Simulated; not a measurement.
# BaErB4: from a guess to a relaxed structure

The task: take a trial cell of BaErB4 to zero force and stress.

Program: an electronic-structure code. Level of theory: DFT PBE, scalar-relativistic, plane waves, PAW; 4f electrons in the core of a trivalent norm-conserving potential. These are calculated values, not measurements.

1 further run of the same task is left out (it didn't finish).

## 1. Starting point

Symmetry: P4/mmm, No. 123, tetragonal system. The conventional cell has a = 4.281 Å, b = 4.281 Å, c = 4.956 Å, α = 90.00°, β = 90.00°, γ = 90.00°. Around Ba (site symmetry 4/mmm) lie 4 B at 2.16 Å. Around Er (site symmetry 4/mmm) lie 8 B at 2.63 Å. B (site symmetry m2m) has 2 B at 1.23 Å in its first shell of neighbours.

Structure file:

```
CELL_PARAMETERS angstrom
4.28100 0.00000 0.00000
0.00000 4.28100 0.00000
0.00000 0.00000 4.95633
ATOMIC_POSITIONS crystal
Ba 0.50000 0.50000 0.50000
Er 0.00000 0.00000 0.00000
B 0.14384 0.14384 0.50000
B 0.85616 0.85616 0.50000
B 0.14384 0.85616 0.50000
B 0.85616 0.14384 0.50000
```

The cell is invented: random cell by space group and Wyckoff sites (P4/mmm, No. 123). The dimensions are guesses.

## 2. A first look at the guess

The input, input.yaml:

```yaml
crystal:
  lattice:
    - [4.28100325, 0.0, 0.0]
    - [0.0, 4.28100325, 0.0]
    - [0.0, 0.0, 4.95632598]
  atoms:
    - { symbol: Ba, position: [0.5, 0.5, 0.5] }
    - { symbol: Er, position: [0.0, 0.0, 0.0] }
    - { symbol: B, position: [0.1438392, 0.1438392, 0.5] }
    - { symbol: B, position: [0.8561608, 0.8561608, 0.5] }
    - { symbol: B, position: [0.1438392, 0.8561608, 0.5] }
    - { symbol: B, position: [0.8561608, 0.1438392, 0.5] }
basis:
  ecutwfc: 770
kpoints:
  mp_grid: { grid: [4, 4, 4] }
hamiltonian:
  xc: pbe
  pseudopotentials:
    kind: paw
    paw: { Er: "pseudopotentials/pbe/nc/lanthanide_3plus/Er.nc.paw" }
scf:
  occupations: { method: gaussian, width: 0.1 }
  lower_state_search: "off"
output:
  forces: true
  stress: true
  eigenvalues: true
```

The run is started by

```console
$ dft run input.yaml --threads 1 --pin off --max-ram 2560MiB --backend cpu --events-out ev --progress --plain --runs-dir out
```

Log (excerpt; [...] marks lines left out):

```text
Warning: RAYON_NUM_THREADS=1 ignored (pool sized by the plan → 1); use --threads N
Er: read from a norm-conserving record beside PAW files; such a site has no one-centre terms, and under a hybrid no exact exchange with its core (scaled_semilocal), whatever hamiltonian.pseudopotentials.frozen_core_exchange says
[...]
Pseudopotentials: kind: paw
Pseudopotential: Ba, paw, valence charge 10, recommended cutoff 420 eV (normal), Ba.paw
Pseudopotential: Er, nc, valence charge 11, recommended cutoff 761.918815 eV (normal), <dir>
Pseudopotential: B, paw, valence charge 3, recommended cutoff 420 eV (normal), B.paw
Functional definition: PBE
[...]
Crystal: 6 atoms, lattice volume = 90.835 Å³
Basis set: ecut = 770 eV, 4419 PW (Γ), exchange–correlation on 80×80×90 points (8 copies of the dense FFT grid, shifted against one another)
Bands: 23, of which v1, the nominal top of the filled ones, is band 17 counted from 1 (16 counted from 0)
Symmetry: 16 space group operations
Space group: P4/mmm (ITA 123), of the structure as read, at distance tolerance 4.5e-5 Å
k-points: 18 of 64
[...]
SCF iter   1: F=—  HF=-7800.665380 eV  |F-HF|=—  |Δ(HF+E_count)|=         —  Δρ=1.73e-1  dr2=6.82e1  ethr=3.10e-3  ⟨swp⟩=8.3  Hψ=2772  notcnv=0
[...]
SCF iter   9: F=-7782.323063 eV  HF=-7782.323063 eV  |F-HF|=1.85e-9  |Δ(HF+E_count)|=   6.12e-8  Δρ=3.18e-6  dr2=1.64e-8  ethr=3.03e-10  ⟨swp⟩=12.6  Hψ=2515  notcnv=0
[...]
SCF converged after 9 iterations
Free energy (F): -7782.323063 eV
[...]
E sigma→0 (E₀):  -7782.318174 eV
Entropy (-TS):   -0.009778 eV (-1.630 meV/atom)
Fermi energy:    10.128712 eV
[...]
--- Forces (eV/Å), atoms counted from 1 ---
  atom   1  Ba     0.00000000     0.00000000     0.00000000
  atom   2  Er    -0.00000000     0.00000000     0.00000000
  atom   3  B     15.93939271    15.93939271     0.00000000
  atom   4  B    -15.93939271   -15.93939271     0.00000000
  atom   5  B     15.93939271   -15.93939271     0.00000000
  atom   6  B    -15.93939271    15.93939271     0.00000000
[...]
--- Stress (GPa, compression-positive) ---
      105.956064       0.000000       0.000000
        0.000000     105.956064       0.000000
        0.000000       0.000000      -3.241015
  P = ⅓ Tr σ = 69.5570 GPa (695.570 kbar)
--- Band table (eV; the first three rows and the last of 18) ---
  k-point 0: bands = ["-40.6996", "-17.2727", "-14.5799", "-14.5799", "-14.5252", "-5.2373", "-3.6510", "-3.6510", "-2.3260", "4.2426", "4.8380", "5.3076", "5.4673", "5.4673", "8.3074", "8.3865", "9.2151", "9.2151", "11.6697", "14.0213", "14.5980", "16.1431"]
[...]
```

It took 13 s on 1 thread of AMD EPYC (Zen 3), shared host; peak memory 0.44 GiB.

The probe gives pressure 69.6 GPa, largest force 22.54 eV/Å, gap on this mesh none (metal). A cheap, loose relaxation comes first.

## 3. Rough relaxation on the coarse mesh

Edit input.yaml of step 2 so:

```diff
@@ -28 +28,6 @@
   eigenvalues: true
+relax:
+  adjacent_minimum: "off"
+  f_tol: 0.04
+  max_steps: 70
+  cell: { stress_tol: 0.4 }
```

The run is started by

```console
$ dft run input.yaml --threads 1 --pin off --max-ram 2560MiB --backend cpu --events-out ev --progress --plain --runs-dir out
```

Log:

```text
Warning: RAYON_NUM_THREADS=1 ignored (pool sized by the plan → 1); use --threads N
Er: read from a norm-conserving record beside PAW files; such a site has no one-centre terms, and under a hybrid no exact exchange with its core (scaled_semilocal), whatever hamiltonian.pseudopotentials.frozen_core_exchange says
Engine: dft, x86_64-unknown-linux-gnu
[... 5 set-up lines as earlier in the session ...]
  parameter kappa = 0.804
  parameter beta = 0.06672455060314922
  exchange = pbe_x(kappa = kappa, mu = beta*pi^2/3)
  correlation = pbe_c(beta = beta)
Crystal: 6 atoms, lattice volume = 90.835 Å³
Basis set: ecut = 770 eV, 4419 PW (Γ), exchange–correlation on 80×80×90 points (8 copies of the dense FFT grid, shifted against one another)
Bands: 23, of which v1, the nominal top of the filled ones, is band 17 counted from 1 (16 counted from 0)
[... 2 set-up lines as earlier in the session ...]
k-points: 18 of 64
Non-local potential: Ba, projectors of the file, l = 0: 3, l = 1: 2, l = 2: 2, l = 3: 2
Non-local potential: Er, projectors of the file, l = 0: 2, l = 1: 2, l = 2: 2, l = 3: 1
Non-local potential: B, projectors of the file, l = 0: 2, l = 1: 2, l = 2: 1
PAW form: soft (Blöchl's): semilocal exchange-correlation on the pseudo side does not see the compensation charge
PAW one-centre angular grid: Ba, 194 points (default); XC on 64 Gauss nodes
PAW one-centre angular grid: B, 110 points (default); XC on 64 Gauss nodes
Initial density: superposition of atomic densities (chi_scale 0.1, normalization cell, long waves kept (reshape's long-wave potential 0.00 eV rms))
Initial wavefunctions: pseudopotential atomic-orbital guess
Functional: x = pbe(κ = 0.804, μ = 0.2195149727645171), c = pbe(β = 0.06672455060314922)
SCF iter   1: F=—  HF=-7800.665380 eV  |F-HF|=—  |Δ(HF+E_count)|=         —  Δρ=1.73e-1  dr2=6.82e1  ethr=3.10e-3  ⟨swp⟩=8.3  Hψ=2772  notcnv=0
preconditioner: auto → Kerker (q_TF=auto, 2.305 Å⁻¹)  [metal: Δε(μ)=0.088 eV  Ē_g=11.259 eV  σ=0.100 eV  W_gap=0.46  n_scr=18 (ndim 8)  ℏωp=17.9 eV  f_vac=0.000  D(μ)=1.47/eV (n_scr^D=6)]
SCF iter   2: F=—  HF=-7785.304069 eV  |F-HF|=—  |Δ(HF+E_count)|=    1.54e1  Δρ=6.81e-2  dr2=1.46e1  ethr=3.10e-3  ⟨swp⟩=4.4  Hψ=1126  notcnv=0  defer=35
SCF iter   3: F=—  HF=-7782.418289 eV  |F-HF|=—  |Δ(HF+E_count)|=    2.89e0  Δρ=1.56e-2  dr2=2.95e-1  ethr=3.10e-3  ⟨swp⟩=4.7  Hψ=1054  notcnv=0  defer=30
SCF iter   4: F=—  HF=-7782.348074 eV  |F-HF|=—  |Δ(HF+E_count)|=   7.02e-2  Δρ=5.40e-3  dr2=1.10e-1  ethr=8.94e-4  ⟨swp⟩=3.2  Hψ=728  notcnv=0  defer=29
SCF iter   5: F=—  HF=-7782.323573 eV  |F-HF|=—  |Δ(HF+E_count)|=   2.45e-2  Δρ=1.57e-3  dr2=5.01e-3  ethr=3.34e-4  ⟨swp⟩=2.1  Hψ=462  notcnv=0  defer=29
SCF iter   6: F=—  HF=-7782.323093 eV  |F-HF|=—  |Δ(HF+E_count)|=   4.79e-4  Δρ=3.01e-4  dr2=1.69e-4  ethr=1.52e-5  ⟨swp⟩=2.4  Hψ=565  notcnv=0  defer=29
SCF iter   7: F=—  HF=-7782.323104 eV  |F-HF|=—  |Δ(HF+E_count)|=   1.08e-5  Δρ=7.52e-5  dr2=6.26e-6  ethr=5.12e-7  ⟨swp⟩=2.4  Hψ=637  notcnv=0  defer=29
SCF iter   8: F=—  HF=-7782.323063 eV  |F-HF|=—  |Δ(HF+E_count)|=   4.11e-5  Δρ=1.39e-5  dr2=3.12e-7  ethr=1.90e-8  ⟨swp⟩=2.2  Hψ=585  notcnv=0  defer=29
SCF iter   9: F=-7782.323063 eV  HF=-7782.323063 eV  |F-HF|=1.82e-9  |Δ(HF+E_count)|=   6.08e-8  Δρ=3.22e-6  dr2=1.69e-8  ethr=3.03e-10  ⟨swp⟩=14.8  Hψ=2880  notcnv=0
SCF 1 converged in 9 iterations: F = -7782.323063 eV  dr2 = 1.69e-8
relax step   1: F+E_penalty+E_count = -7782.32306308 eV  Δ(F+E_penalty+E_count) = +0.000e0 eV  max|allowed force component| = 1.594e1 eV/Å  Δτ_max = 0.0000 Å  P = +69.557 GPa  Ω = 90.835 Å³  (9 SCF iters, dr2 threshold 1.00e-7 eV, accepted)
Crystal: 6 atoms, lattice volume = 99.351 Å³
Basis set: ecut = 770 eV, 4811 PW (Γ), exchange–correlation on 80×80×90 points (8 copies of the dense FFT grid, shifted against one another)
Initial density: handed on by an earlier stage of this run
Initial wavefunctions: those handed on with the density
SCF iter   1: F=—  HF=-7791.281191 eV  |F-HF|=—  |Δ(HF+E_count)|=         —  Δρ=4.57e-2  dr2=4.70e0  ethr=3.10e-3  ⟨swp⟩=9.3  Hψ=2513  notcnv=0
preconditioner: auto → Kerker (q_TF=auto, 2.270 Å⁻¹)  [metal: Δε(μ)=0.073 eV  Ē_g=9.011 eV  σ=0.100 eV  W_gap=0.39  n_scr=18 (ndim 8)  ℏωp=17.9 eV  f_vac=0.000  D(μ)=1.51/eV (n_scr^D=6)]
SCF iter   2: F=—  HF=-7790.213597 eV  |F-HF|=—  |Δ(HF+E_count)|=    1.07e0  Δρ=1.82e-2  dr2=7.21e-1  ethr=3.10e-3  ⟨swp⟩=3.1  Hψ=849  notcnv=0  defer=23
SCF iter   3: F=—  HF=-7790.024184 eV  |F-HF|=—  |Δ(HF+E_count)|=   1.89e-1  Δρ=3.10e-3  dr2=6.17e-3  ethr=2.18e-3  ⟨swp⟩=3.0  Hψ=712  notcnv=0  defer=24
SCF iter   4: F=—  HF=-7790.022727 eV  |F-HF|=—  |Δ(HF+E_count)|=   1.46e-3  Δρ=4.33e-4  dr2=2.20e-4  ethr=1.87e-5  ⟨swp⟩=2.5  Hψ=844  notcnv=0  defer=25
SCF iter   5: F=—  HF=-7790.022717 eV  |F-HF|=—  |Δ(HF+E_count)|=   9.60e-6  Δρ=1.62e-4  dr2=4.14e-5  ethr=6.66e-7  ⟨swp⟩=2.4  Hψ=596  notcnv=0  defer=25
SCF iter   6: F=—  HF=-7790.022733 eV  |F-HF|=—  |Δ(HF+E_count)|=   1.59e-5  Δρ=4.45e-5  dr2=4.52e-6  ethr=1.25e-7  ⟨swp⟩=1.9  Hψ=413  notcnv=0  defer=25
SCF iter   7: F=-7790.022734 eV  HF=-7790.022734 eV  |F-HF|=9.79e-8  |Δ(HF+E_count)|=   7.24e-7  Δρ=1.19e-5  dr2=3.37e-7  ethr=1.82e-9  ⟨swp⟩=12.4  Hψ=2329  notcnv=0
SCF 2 converged in 7 iterations: F = -7790.022734 eV  dr2 = 3.37e-7
relax step   2: F+E_penalty+E_count = -7790.02273376 eV  Δ(F+E_penalty+E_count) = -7.700e0 eV  max|allowed force component| = 6.569e0 eV/Å  Δτ_max = 0.0517 Å  P = +36.264 GPa  Ω = 99.351 Å³  energy of the carried Pulay correction = -3.120e-4 eV  (7 SCF iters, dr2 threshold 6.00e-7 eV, accepted)
Crystal: 6 atoms, lattice volume = 107.911 Å³
Basis set: ecut = 770 eV, 5243 PW (Γ), exchange–correlation on 80×80×90 points (8 copies of the dense FFT grid, shifted against one another)
SCF iter   1: F=—  HF=-7793.837556 eV  |F-HF|=—  |Δ(HF+E_count)|=         —  Δρ=2.81e-2  dr2=2.04e0  ethr=3.10e-3  ⟨swp⟩=9.1  Hψ=2452  notcnv=0
preconditioner: auto → Kerker (q_TF=auto, 2.239 Å⁻¹)  [metal: Δε(μ)=0.031 eV  Ē_g=8.700 eV  σ=0.100 eV  W_gap=0.17  n_scr=18 (ndim 8)  ℏωp=17.1 eV  f_vac=0.000  D(μ)=3.92/eV (n_scr^D=26)]
SCF iter   2: F=—  HF=-7793.389729 eV  |F-HF|=—  |Δ(HF+E_count)|=   4.48e-1  Δρ=1.17e-2  dr2=3.22e-1  ethr=3.10e-3  ⟨swp⟩=2.9  Hψ=757  notcnv=0  defer=19
SCF iter   3: F=—  HF=-7793.309581 eV  |F-HF|=—  |Δ(HF+E_count)|=   8.01e-2  Δρ=2.12e-3  dr2=5.10e-3  ethr=9.74e-4  ⟨swp⟩=3.2  Hψ=690  notcnv=0  defer=24
SCF iter   4: F=—  HF=-7793.308884 eV  |F-HF|=—  |Δ(HF+E_count)|=   6.97e-4  Δρ=4.99e-4  dr2=3.63e-4  ethr=1.55e-5  ⟨swp⟩=2.8  Hψ=808  notcnv=0  defer=23
SCF iter   5: F=—  HF=-7793.308825 eV  |F-HF|=—  |Δ(HF+E_count)|=   5.90e-5  Δρ=1.39e-4  dr2=5.21e-5  ethr=1.10e-6  ⟨swp⟩=2.1  Hψ=552  notcnv=0  defer=23
SCF iter   6: F=—  HF=-7793.308832 eV  |F-HF|=—  |Δ(HF+E_count)|=   7.24e-6  Δρ=4.72e-5  dr2=5.90e-6  ethr=1.58e-7  ⟨swp⟩=2.1  Hψ=440  notcnv=0  defer=23
SCF iter   7: F=-7793.308832 eV  HF=-7793.308832 eV  |F-HF|=5.53e-8  |Δ(HF+E_count)|=   2.12e-7  Δρ=9.31e-6  dr2=2.01e-7  ethr=1.82e-9  ⟨swp⟩=10.9  Hψ=2497  notcnv=0
SCF 3 converged in 7 iterations: F = -7793.308832 eV  dr2 = 2.01e-7
relax step   3: F+E_penalty+E_count = -7793.30883203 eV  Δ(F+E_penalty+E_count) = -3.286e0 eV  max|allowed force component| = 2.404e0 eV/Å  Δτ_max = 0.0286 Å  P = +19.116 GPa  Ω = 107.911 Å³  energy of the carried Pulay correction = -5.987e-4 eV  (7 SCF iters, dr2 threshold 6.00e-7 eV, accepted)
[... from here on, the SCF cycles and remarks between the steps are left out ...]
relax step   4: F+E_penalty+E_count = -7794.95795764 eV  Δ(F+E_penalty+E_count) = -1.649e0 eV  max|allowed force component| = 7.247e-1 eV/Å  Δτ_max = 0.0068 Å  P = +11.542 GPa  Ω = 115.685 Å³  energy of the carried Pulay correction = -8.388e-4 eV  (7 SCF iters, dr2 threshold 6.00e-7 eV, accepted)
relax step   5: F+E_penalty+E_count = -7795.95047394 eV  Δ(F+E_penalty+E_count) = -9.925e-1 eV  max|allowed force component| = 3.152e-2 eV/Å  Δτ_max = 0.0091 Å  P = +6.777 GPa  Ω = 123.020 Å³  energy of the carried Pulay correction = -1.050e-3 eV  (6 SCF iters, dr2 threshold 6.00e-7 eV, accepted)
relax step   6: F+E_penalty+E_count = -7796.54610669 eV  Δ(F+E_penalty+E_count) = -5.956e-1 eV  max|allowed force component| = 8.228e-2 eV/Å  Δτ_max = 0.0227 Å  P = +4.116 GPa  Ω = 131.351 Å³  energy of the carried Pulay correction = -1.273e-3 eV  (6 SCF iters, dr2 threshold 6.00e-7 eV, accepted)
relax step   7: F+E_penalty+E_count = -7796.86618571 eV  Δ(F+E_penalty+E_count) = -3.201e-1 eV  max|allowed force component| = 8.167e-2 eV/Å  Δτ_max = 0.0277 Å  P = +2.038 GPa  Ω = 141.157 Å³  energy of the carried Pulay correction = -1.515e-3 eV  (6 SCF iters, dr2 threshold 6.00e-7 eV, accepted)
relax step   8: F+E_penalty+E_count = -7796.93398201 eV  Δ(F+E_penalty+E_count) = -6.780e-2 eV  max|allowed force component| = 5.013e-3 eV/Å  Δτ_max = 0.0171 Å  P = -0.165 GPa  Ω = 149.408 Å³  energy of the carried Pulay correction = -1.704e-3 eV  (6 SCF iters, dr2 threshold 6.00e-7 eV, accepted)
relax step   9: F+E_penalty+E_count = -7796.93611387 eV  Δ(F+E_penalty+E_count) = -2.132e-3 eV  max|allowed force component| = 4.068e-3 eV/Å  Δτ_max = 0.0023 Å  P = -0.101 GPa  Ω = 148.798 Å³  energy of the carried Pulay correction = -1.691e-3 eV  (5 SCF iters, dr2 threshold 4.62e-7 eV, accepted)
relax step  10: F+E_penalty+E_count = -7797.13697318 eV  Δ(F+E_penalty+E_count) = -2.009e-1 eV  max|allowed force component| = 4.377e-3 eV/Å  Δτ_max = 0.0000 Å  P = +0.958 GPa  Ω = 148.798 Å³  stress off target by 1.43e0 GPa  SCF on the basis re-selected at this cell (its energy is not comparable with the rows above)  (6 SCF iters)
relax step  11: F+E_penalty+E_count = -7797.15955449 eV  Δ(F+E_penalty+E_count) = -2.258e-2 eV  max|allowed force component| = 2.765e-2 eV/Å  Δτ_max = 0.0107 Å  P = +0.160 GPa  Ω = 153.546 Å³  energy of the carried Pulay correction = -8.563e-5 eV  (6 SCF iters, dr2 threshold 6.00e-7 eV, accepted)
iter 1 solved again at ethr=4.37e-7 eV; its pass at ethr=3.10e-3 eV (dr2=1.44e-4 eV) is discarded
SCF iter   1: F=—  HF=-7797.159597 eV  |F-HF|=—  |Δ(HF+E_count)|=         —  Δρ=1.52e-5  dr2=2.16e-7  ethr=4.37e-7  ⟨swp⟩=3.3  Hψ=3671  notcnv=0
eigensolver tolerance schedule: the retry pair's looser diagonalisation over-reported the residual by 665.78 of it (diagonalisation noise at 0.10 of the residual, at the tolerance the schedule requests for it); recorded, not acted on — ethr = c·dr2/N_el stays at c = 1.0e-1
preconditioner: auto → LDOS  [metal: Δε(μ)=0.084 eV  Ē_g=8.087 eV  σ=0.100 eV  W_gap=0.44  n_scr=26 (ndim 8)  ℏωp=14.4 eV  f_vac=0.028  D(μ)=3.97/eV (n_scr^D=26)  β→1.0]
SCF iter   2: F=—  HF=-7797.159651 eV  |F-HF|=—  |Δ(HF+E_count)|=   5.43e-5  Δρ=2.39e-6  dr2=2.45e-8  ethr=6.55e-10  ⟨swp⟩=3.3  Hψ=762  notcnv=0
SCF iter   3: F=—  HF=-7797.159651 eV  |F-HF|=—  |Δ(HF+E_count)|=   2.88e-9  Δρ=1.04e-6  dr2=4.96e-9  ethr=1.16e-11  ⟨swp⟩=9.3  Hψ=2121  notcnv=0
SCF iter   4: F=-7797.159651 eV  HF=-7797.159651 eV  |F-HF|=6.18e-11  |Δ(HF+E_count)|=  3.93e-10  Δρ=3.95e-7  dr2=2.47e-10  ethr=1.16e-11  ⟨swp⟩=4.8  Hψ=1282  notcnv=0
SCF 12 converged in 4 iterations: F = -7797.159651 eV  dr2 = 2.47e-10
relax step  12: F+E_penalty+E_count = -7797.15965117 eV  Δ(F+E_penalty+E_count) = -9.669e-5 eV  max|allowed force component| = 2.741e-2 eV/Å  Δτ_max = 0.0000 Å  P = +0.160 GPa  Ω = 153.546 Å³  stress off target by 2.50e-1 GPa  SCF on the basis re-selected at this cell (its energy is not comparable with the rows above)  (4 SCF iters)
basis re-selected at this cell: Δ(F+E_penalty+E_count) = -9.669e-5 eV, ΔP = -0.000 GPa vs the last step (what re-selecting the basis moved, of the pressure what is left beyond the Pulay correction that the steps carried, after the strain that the cell walked since its last selection, with what the two solves' SCF thresholds leave and, on support functions, any second-order correction that the steps lacked; it is no measure of the basis error at this ecutwfc). This SCF's stress stands 2.50e-1 GPa from its target on what of the cell is left free (relax.cell.stress_tol is 4.00e-1 GPa) and its largest allowed force component is 2.74e-2 eV/Å (relax.f_tol is 4.00e-2 eV/Å): within both
SCF converged after 4 iterations
Free energy (F): -7797.159651 eV
Harris-Foulkes:  -7797.159651 eV  (|F-HF|=6.18e-11)
Internal energy: -7797.139780 eV  (E = F + TS)
E sigma→0 (E₀):  -7797.149716 eV
Entropy (-TS):   -0.019871 eV (-3.312 meV/atom)
Fermi energy:    4.926235 eV
--- Per-component energies (eV) ---
  E_band       = -280.986078
  E_kinetic    = 651.789092
  E_local      = -1636.394554  (includes V_loc(G=0)·N_el)
  E_nonlocal   = 103.349800
  E_hartree    = 567.401836
  E_xc         = -604.549592
  E_vxc        = -488.116838  (∫ρ·V_xc dr)
  E_paw        = -5540.165045  (= ΣΔE_a)
  E_vpaw       = -46.417143  (= ΣTr[D̂ρ^β])
  E_aug_tail   = -0.000001  (compensation charges beyond the density's cutoff)
  E_ewald      = -1338.571317
  E_smearing   = -0.019871  (= −TS)
  E_closure    = 0.000000  (closes the sum)
  Σ components = -7797.159651   (vs F -7797.159651, Δ=0.00e0)
--- Forces (eV/Å), atoms counted from 1 ---
  atom   1  Ba    -0.00000000     0.00000000     0.00000000
  atom   2  Er     0.00000000     0.00000000     0.00000000
  atom   3  B      0.02740972     0.02740972     0.00000000
  atom   4  B     -0.02740972    -0.02740972     0.00000000
  atom   5  B      0.02740972    -0.02740972     0.00000000
  atom   6  B     -0.02740972     0.02740972     0.00000000
  max |Σ_I F_I| component: 1.73e-17 eV/Å
--- Stress (GPa, compression-positive) ---
        0.249605       0.000000       0.000000
        0.000000       0.249605       0.000000
        0.000000       0.000000      -0.019324
  P = ⅓ Tr σ = 0.1600 GPa (1.600 kbar)
--- Band table (eV; the first three rows and the last of 18) ---
  k-point 0: bands = ["-45.3007", "-23.1220", "-19.2786", "-19.2786", "-19.0726", "-8.4286", "-8.3302", "-8.3302", "-6.5399", "-0.2122", "-0.2122", "1.5652", "2.1890", "3.1347", "3.2960", "4.3153", "4.3153", "5.4289", "6.8618", "6.8618", "8.1948", "8.7131", "8.7322"]
  k-point 1: bands = ["-45.3005", "-23.1172", "-19.2772", "-19.2772", "-19.1118", "-8.5231", "-8.3206", "-8.3206", "-6.1006", "-0.4614", "-0.4614", "1.7269", "2.1100", "2.3432", "3.3197", "4.8639", "4.8639", "5.9302", "7.0573", "7.0573", "7.4517", "7.5993", "8.2559"]
  k-point 2: bands = ["-45.3003", "-23.1125", "-19.2757", "-19.2757", "-19.1503", "-8.6145", "-8.3110", "-8.3110", "-5.5734", "-0.6731", "-0.6731", "0.8010", "2.2676", "2.5212", "3.5529", "5.3030", "5.3030", "5.7691", "6.6476", "6.9795", "7.1841", "7.1841", "8.5804"]
  k-point 17: bands = ["-45.3003", "-23.1116", "-19.2763", "-19.2763", "-19.1502", "-8.6096", "-8.3379", "-8.3379", "-5.5357", "-0.8290", "-0.8290", "0.9691", "2.7992", "3.3550", "3.5443", "4.5893", "4.5893", "5.9319", "7.2168", "7.2168", "7.2499", "8.1930", "8.6680"]
--- Relaxed structure (10 steps of the walk, 10 accepted, 2 SCFs on fresh bases) ---
  F+E_penalty+E_count = -7797.15965117 eV   max|allowed force component| = 2.741e-2 eV/Å   (the final SCF, on the basis selected at the relaxed cell)
  cell:  # Å, volume = 153.5458 Å³
    - [5.782755320377277, 5.8692917197287725e-33, 0.0]
    - [7.520030015902489e-33, 5.782755320377277, 0.0]
    - [0.0, 0.0, 4.59164585027525]
  atoms:
    - { symbol: Ba, position: [0.5, 0.5, 0.5] }
    - { symbol: Er, position: [-1.181874865025101e-19, -3.3767853286431245e-20, 0.0] }
    - { symbol: B, position: [0.14418120046746835, 0.14418120046746835, 0.5] }
    - { symbol: B, position: [0.8558187995325316, 0.8558187995325316, 0.5] }
    - { symbol: B, position: [0.14418120046746835, 0.8558187995325316, 0.5] }
    - { symbol: B, position: [0.8558187995325316, 0.14418120046746835, 0.5] }
```

Wall time 3 min (1 thread of AMD EPYC (Zen 3), shared host); peak memory 0.57 GiB.

The steps of the relaxation:

| step | energy from step 1 (eV/cell) | largest force component (eV/Å) | pressure (GPa) | volume (Å³) |
| --- | --- | --- | --- | --- |
| 1 | 0.0000 | 15.9394 | 69.56 | 90.83 |
| 2 | -7.6997 | 6.5691 | 36.26 | 99.35 |
| 3 | -10.9858 | 2.4039 | 19.12 | 107.91 |
| 4 | -12.6349 | 0.7247 | 11.54 | 115.68 |
| 5 | -13.6274 | 0.0315 | 6.78 | 123.02 |
| 6 | -14.2230 | 0.0823 | 4.12 | 131.35 |
| 7 | -14.5431 | 0.0817 | 2.04 | 141.16 |
| 8 | -14.6109 | 0.0050 | -0.16 | 149.41 |
| 9 | -14.6131 | 0.0041 | -0.10 | 148.80 |
| 10 | -14.8139 | 0.0044 | 0.96 | 148.80 |
| 11 | -14.8365 | 0.0277 | 0.16 | 153.55 |
| 12 | -14.8366 | 0.0274 | 0.16 | 153.55 |

Step 1 is the start. Steps 10, 12 each repeat the geometry before them on a plane-wave basis chosen anew, so the energy can jump there without any move.

|  | before | after | change |
| --- | --- | --- | --- |
| a (Å) | 4.281 | 5.783 | +35.1 % |
| b (Å) | 4.281 | 5.783 | +35.1 % |
| c (Å) | 4.956 | 4.592 | -7.4 % |
| volume (Å³/atom) | 15.14 | 25.59 | +69.0 % |
| shortest distance (Å) | 1.232 | 1.668 | +35.4 % |
| space group (0.01 Å) | P4/mmm | P4/mmm | same |

The run keeps the 16 symmetry operations of the start, so it could not have lowered the symmetry.

[end of part 1 of 2]
